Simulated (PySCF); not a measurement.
**CH7B2NO: a tour of settings**

Aim: see how CH7B2NO (`BNBOC`) answers to the choice of functional, basis, grid and SCF options.

The runs use PySCF 2.14.0, with density-fitted response routines of our own; the level of theory stands in each step. All values are computed, except where a source is named. Atoms are numbered from 0 throughout.

### 1 The molecule as given

12 atoms, charge 0, multiplicity 1; geometry from: GFN2-xTB.

Bonds of the start (Å): B0–N1 1.40, N1–B2 1.43, B2–O3 1.35, O3–C4 1.41, B0–H5 1.17, B0–H6 1.17, N1–H7 1.01, B2–H8 1.18, C4–H9 1.09, C4–H10 1.09, C4–H11 1.09.

### 2 NMR shieldings: PBE0/pcSseg-1

What the job is given:

```
{"job": {"kind": "nmr", "xc": "PBE0", "basis": "pcSseg-1"}, "charge": 0, "multiplicity": 1}
B      2.580027     0.204257    -0.336987
N      1.319353    -0.384002    -0.204078
B      0.049768     0.233375     0.014352
O     -1.002836    -0.602986     0.096006
C     -2.323892    -0.166796     0.296568
H      3.518023    -0.476892    -0.512359
H      2.668514     1.369058    -0.270002
H      1.265542    -1.392564    -0.267148
H     -0.041193     1.401803     0.115720
H     -2.697922     0.351025    -0.591060
H     -2.939677    -1.048252     0.481762
H     -2.394508     0.511288     1.151199
```

Method: GIAO PBE0/pcSseg-1 NMR shielding, non-relativistic, gas phase.

The run is started by

```sh
$ OMP_NUM_THREADS=1 python probes_run.py task.json out
```

This one command runs all jobs of the session in turn.

Log:

```text
coarse grid: 9752 points
cycle   1  E = -221.6963167027  dE =  4.402e-01  |g| = 5.896e-01  |ddm| = 2.779e+00
cycle   2  E = -221.6209030627  dE =  7.541e-02  |g| = 8.807e-01  |ddm| = 1.069e+00
cycle   3  E = -221.7625995444  dE = -1.417e-01  |g| = 8.559e-02  |ddm| = 7.069e-01
cycle   4  E = -221.7639960898  dE = -1.397e-03  |g| = 3.326e-02  |ddm| = 7.742e-02
cycle   5  E = -221.7641984674  dE = -2.024e-04  |g| = 1.252e-02  |ddm| = 2.499e-02
cycle   6  E = -221.7642314961  dE = -3.303e-05  |g| = 1.774e-03  |ddm| = 7.997e-03
cycle   7  E = -221.7642322085  dE = -7.123e-07  |g| = 3.867e-04  |ddm| = 1.452e-03
final grid: 93432 points
cycle   8  E = -221.7988573521  dE = -2.858e-05  |g| = 1.023e-02  |ddm| = 1.942e-02
cycle   9  E = -221.7988346899  dE =  2.266e-05  |g| = 1.531e-02  |ddm| = 1.361e-02
cycle  10  E = -221.7988777572  dE = -4.307e-05  |g| = 1.349e-03  |ddm| = 8.531e-03
cycle  11  E = -221.7988781678  dE = -4.107e-07  |g| = 1.938e-04  |ddm| = 1.169e-03
cycle  12  E = -221.7988781755  dE = -7.690e-09  |g| = 6.514e-05  |ddm| = 1.677e-04
cycle  13  E = -221.7988781763  dE = -8.000e-10  |g| = 2.619e-05  |ddm| = 4.893e-05
converged SCF energy = -221.7988781763

GIAO shielding tensors (ppm)
atom      isotropic    diamagn.    paramagn.     s11        s22        s33       span
  0 B       54.038     194.710    -140.672     16.639     21.947    123.528    106.889
  1 N       92.376     323.282    -230.906    -39.819     93.717    223.230    263.049
  2 B       67.833     197.893    -130.060     52.487     60.717     90.295     37.808
  3 O      207.245     396.983    -189.738     21.223    257.984    342.526    321.303
  4 C      129.565     242.175    -112.611     99.922    105.130    183.642     83.720
  5 H       26.443      29.296      -2.853     24.589     27.025     27.714      3.125
  6 H       26.469      30.754      -4.285     23.949     27.179     28.280      4.331
  7 H       25.326      32.767      -7.442     21.995     26.428     27.553      5.558
  8 H       27.037      32.731      -5.694     25.447     27.202     28.463      3.015
  9 H       27.596      28.304      -0.708     23.984     25.688     33.117      9.133
 10 H       27.654      27.528       0.127     23.873     26.046     33.044      9.172
 11 H       27.604      28.488      -0.885     24.199     25.854     32.758      8.559
```

It took 20 s on 1 thread of Intel Xeon Platinum 8488C, shared host; peak memory 0.53 GiB.

The references, computed at this level on geometries of the same kind, shield at (ppm): ¹H TMS 31.72, ¹³C TMS 186.9, ¹⁵N NH3 267.7, ¹⁷O H2O 336.1, ¹¹B BF3·OEt2 100.1. Their shielding less the atom's gives the shift. The references are single molecules in the gas phase, so shifts against H2O, NH3, PH3, H3PO4 or CFCl3 are not on the usual liquid scales and can be off by tens of ppm. Atoms listed in one row are averaged.

| atoms | environment | σ (ppm) | δ (ppm) | δ scaled to CDCl3 |
| --- | --- | --- | --- | --- |
| C4 | methyl carbon bonded to O | 129.6 | 57.4 | 54.1 |
| H7 | hydrogen on a nitrogen bonded to 2 B | 25.33 | 6.39 | – |
| H5, H6 | hydrogen on a boron bonded to N | 26.46 | 5.26 | – |
| H8 | hydrogen on a boron bonded to N, O | 27.04 | 4.68 | – |
| H9, H10, H11 | hydrogen on a methyl carbon bonded to O | 27.62 | 4.10 | 3.97 |
| B0 | boron bonded to N, 2 H | 54.0 | 46.0 | – |
| B2 | boron bonded to N, O, H | 67.8 | 32.2 | – |
| N1 | nitrogen bonded to 2 B, H | 92.4 | 175.4 | – |
| O3 | oxygen bonded to C, B | 207.2 | 128.8 | – |

The scaled column applies a straight-line fit of computed shieldings to shifts measured in CDCl3 (root-mean-square error 0.16 ppm for H, 1.9 ppm for C).

The run also stored atomic charges by several schemes (e):

| atoms | Mulliken | IAO | Hirshfeld | ESP fit |
| --- | --- | --- | --- | --- |
| B0 | 0.14 | 0.03 | 0.13 | 0.29 |
| N1 | -0.49 | -0.44 | -0.22 | -0.58 |
| B2 | 0.42 | 0.31 | 0.20 | 0.60 |
| O3 | -0.49 | -0.38 | -0.17 | -0.40 |
| C4 | -0.01 | -0.20 | -0.03 | -0.12 |

Mayer bond orders: B0–N1 1.30, N1–B2 1.11, B2–O3 1.21, O3–C4 0.89.

Orbitals, density, ELF and potential are computed afterwards from the orbital file.

Frontier orbitals at PBE0/pcSseg-1, with the share of their density that lies nearest to each atom:

| orbital | energy (eV) | lies on |
| --- | --- | --- |
| HOMO | -8.43 | O3 35 %; N1 35 %; B0 8 % |
| LUMO | -0.46 | B0 37 %; B2 19 %; H5, H6 about 11 % each |

ELF in a plane through or near 10 of the atoms.

Ten even steps from ' ' (0.00) to '@' (1.00):
```
                                                        
                                                        
                                                        
            ::==--      ..**##--                        
          ==@@@@@@++    ##@@@@@@..                      
          %%@@@@@@%%    @@@@@@@@::                      
          %%@@@@@@@@..  @@@@@@@@..  ......              
          **@@@@@@%%..  ##@@@@%%    --++--              
          --##%%##++::::----==--  ..**##++..            
      ..++##**..##==######**::**++++::::==::            
      **@@@@@@----%%++::@@--**##++%%::::****--          
      %%@@@@@@@@--##==::##--**==::##==%%@@@@@@..        
      **@@@@@@%%..--%%@@##..==%%%%**::%%@@@@@@::        
      ::%%@@@@==  --@@@@@@..--##%%--  **@@@@@@..        
        ..**++    --@@@@%%  ..====..  ..%%%%==          
          ..      ..%%@@##    ....      ::::            
                      ::                                
                                                        
                                                        
                                                        
```
The map spans 12.3 Å across and 8.1 Å up, centred on the molecule. Atoms in the plane (x, y in Å): B0 (-2.6, 0.1), N1 (-1.3, -0.4), B2 (-0.1, 0.2), O3 (1.0, -0.6), C4 (2.3, -0.1), H5 (-3.5, -0.6), H6 (-2.7, 1.3), H7 (-1.2, -1.4), H8 (0.0, 1.4), H10 (3.0, -0.9).

On the surface of density 0.002 e/bohr³ the electrostatic potential runs from -0.89 V near O3 to 1.31 V near H7.

### 3 Excited states and response: PBE0/def2-SVPD

Settings changed since step 2:

```diff
@@ -1,2 +1,2 @@
-{"job": {"kind": "nmr", "xc": "PBE0", "basis": "pcSseg-1"}, "charge": 0, "multiplicity": 1}
+{"job": {"kind": "uv", "xc": "PBE0", "basis": "def2-SVPD", "nstates": 6, "ntriplets": 2}, "charge": 0, "multiplicity": 1}
 B      2.580027     0.204257    -0.336987
```

Level: TDDFT PBE0/def2-SVPD, vertical, gas phase, core orbitals frozen in the response.

Log:

```text
coarse grid: 9752 points
cycle   1  E = -221.5729590524  dE =  4.012e-01  |g| = 5.633e-01  |ddm| = 5.330e+00
cycle   2  E = -221.4963002065  dE =  7.666e-02  |g| = 8.549e-01  |ddm| = 1.553e+00
cycle   3  E = -221.6367412783  dE = -1.404e-01  |g| = 8.265e-02  |ddm| = 8.510e-01
cycle   4  E = -221.6380702022  dE = -1.329e-03  |g| = 3.419e-02  |ddm| = 1.546e-01
cycle   5  E = -221.6382999010  dE = -2.297e-04  |g| = 1.196e-02  |ddm| = 3.967e-02
cycle   6  E = -221.6383318874  dE = -3.199e-05  |g| = 1.694e-03  |ddm| = 1.706e-02
cycle   7  E = -221.6383325677  dE = -6.803e-07  |g| = 3.550e-04  |ddm| = 3.335e-03
final grid: 93432 points
cycle   8  E = -221.6725685014  dE = -2.755e-05  |g| = 9.462e-03  |ddm| = 9.039e-02
cycle   9  E = -221.6725477450  dE =  2.076e-05  |g| = 1.420e-02  |ddm| = 2.199e-02
cycle  10  E = -221.6725871345  dE = -3.939e-05  |g| = 1.273e-03  |ddm| = 1.136e-02
cycle  11  E = -221.6725875178  dE = -3.833e-07  |g| = 1.945e-04  |ddm| = 1.918e-03
cycle  12  E = -221.6725875254  dE = -7.611e-09  |g| = 6.531e-05  |ddm| = 4.241e-04
cycle  13  E = -221.6725875262  dE = -7.890e-10  |g| = 2.864e-05  |ddm| = 1.147e-04
converged SCF energy = -221.6725875262

Static polarisability (au): isotropic 55.047, principal 40.799 50.049 74.294

Singlet excitations
state   eV       nm        f      main configurations
  1   6.6527    186.4   0.00083   H-1->L 0.86, H-2->L 0.11
  2   7.0097    176.9   0.42704   H->L 0.96
  3   7.1764    172.8   0.00678   H-2->L 0.83, H-1->L 0.10
  4   7.9140    156.7   0.02350   H->L+1 0.95
  5   8.3537    148.4   0.01728   H->L+2 0.78, H-3->L 0.16
  6   8.4054    147.5   0.00094   H->L+3 0.83

Triplet excitations (Tamm-Dancoff, eV): 5.8338 5.9880
```

Wall time 20 s (1 thread of Intel Xeon Platinum 8488C, shared host); peak memory 0.67 GiB.

Frontier orbitals and where they lie:

| orbital | eV | atoms |
| --- | --- | --- |
| HOMO−3 | -9.98 | N1 30 %, O3 22 %, B2 14 % |
| HOMO−2 | -9.18 | O3 35 %, B0 14 %, B2 11 % |
| HOMO−1 | -8.94 | B0 26 %, H5 15 %, H6 14 % |
| HOMO | -8.49 | N1 34 %, O3 32 %, B0 9 % |
| LUMO | -0.53 | B0 40 %, B2 17 %, N1 14 % |
| LUMO+1 | 0.61 | B2 39 %, C4 17 %, B0 10 % |
| LUMO+2 | 0.88 | B2 27 %, N1 17 %, B0 14 % |

With each of the 6 states as a Gaussian band of 0.4 eV half-width at 1/e, the curve within the window shown has maxima at 176 nm (ε 18,000), 155 nm (ε 1,300) L/(mol cm). Beyond the last state computed it falls off for lack of states. The curve at chosen wavelengths:

```tsv
nm	ε (L/mol/cm)
142	364
144	589
147	928
149	1101
152	1252
154	1283
157	1289
159	1402
162	2204
164	3500
167	6886
169	9892
172	14404
174	16564
177	17482
179	16454
182	13158
184	10447
187	6610
189	4548
192	2364
194	1443
197	637
199	352
202	136
204	69
```

Leading natural transition orbitals of singlet state 2: the hole lies on N1 37 %; O3 32 %; B0 8 %; the particle on B0 31 %; B2 24 %; H5 12 %.

Leading natural transition orbitals of singlet state 1: the hole lies on H5, H6 about 33 % each; B0 15 %; the particle on B0 43 %; H5, H6 about 13 % each; B2 14 %.

Further results of this job:

| property | computed |
| --- | --- |
| dipole moment (D) | 2.10 |
| polarisability (Å³) | 8.16 |
| HOMO–LUMO gap (eV) | 7.97 |
| −ε(HOMO) (eV) | 8.49 |

(Continued in part 2 of 2.)
